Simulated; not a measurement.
# AlTlP2: the cost of one run

Program: an electronic-structure code. Level of theory: DFT r2SCAN, scalar-relativistic, plane waves, PAW. These are calculated values, not measurements.

2 further runs of the same task are left out: 1 that didn't finish, 1 set aside as unsound or not needed.

**1. The starting structure**

The structure is trigonal, space group P3m1 (No. 156). Conventional cell: a = 3.143 Å, b = 3.143 Å, c = 5.093 Å, α = 90.00°, β = 90.00°, γ = 120.00°. Around Al (site symmetry 3m) lie 4 N at 1.89 to 1.90 Å. Ga (site symmetry 3m) is surrounded by 4 N at 1.93 to 1.96 Å. N (site symmetry 3m) is surrounded by 3 Al at 1.90 Å and 1 Ga at 1.96 Å. N (site symmetry 3m) is surrounded by 1 Al at 1.89 Å and 3 Ga at 1.93 Å.

Structure file:

```
CELL_PARAMETERS angstrom
3.14336 0.00000 0.00000
-1.57168 2.72223 0.00000
0.00000 0.00000 5.09305
ATOMIC_POSITIONS crystal
Al 0.00000 0.00000 0.99931
Ga 0.66667 0.33333 0.49730
N 0.66667 0.33333 0.11220
N 0.00000 0.00000 0.62758
```

It goes back to an entry of the Materials Project, which need not be the stable form.

This cell was relaxed beforehand with the same method: volume 10.90 Å³/atom, gap on the mesh 3.39 eV.

**2. The substitution Ga → Tl, N → P**

The start of AlTlP2: fractional positions of relaxed AlGaN2, cell scaled by 1.154, a guess from tabulated radii.

**3. Quick check of gap, pressure and forces (AlTlP2)**

input.yaml

```yaml
crystal:
  lattice:
    - [3.6269677294, 0.0, 0.0]
    - [-1.8134838647, 3.1410461924, 0.0]
    - [0.0, 0.0, 5.8766111267]
  atoms:
    - { symbol: Al, position: [0.0, 0.0, 0.9993125558] }
    - { symbol: Tl, position: [0.6666666667, 0.3333333333, 0.4973012058] }
    - { symbol: P, position: [0.6666666667, 0.3333333333, 0.1122040995] }
    - { symbol: P, position: [0.0, 0.0, 0.6275821489] }
basis:
  ecutwfc: 500
kpoints:
  mp_grid: { grid: [6, 6, 4] }
hamiltonian:
  xc: r2scan
scf:
  occupations: { method: gaussian, width: 0.1 }
output:
  forces: true
  stress: true
  eigenvalues: true
```

Run with:

```
$ dft run input.yaml --threads 1 --pin off --max-ram 2560MiB --backend cpu --events-out ev --progress --plain --runs-dir out
```

What time and memory should one allow on 1 thread of Arm Neoverse V1, shared host?

About 9 s, with a peak of 0.47 GiB.
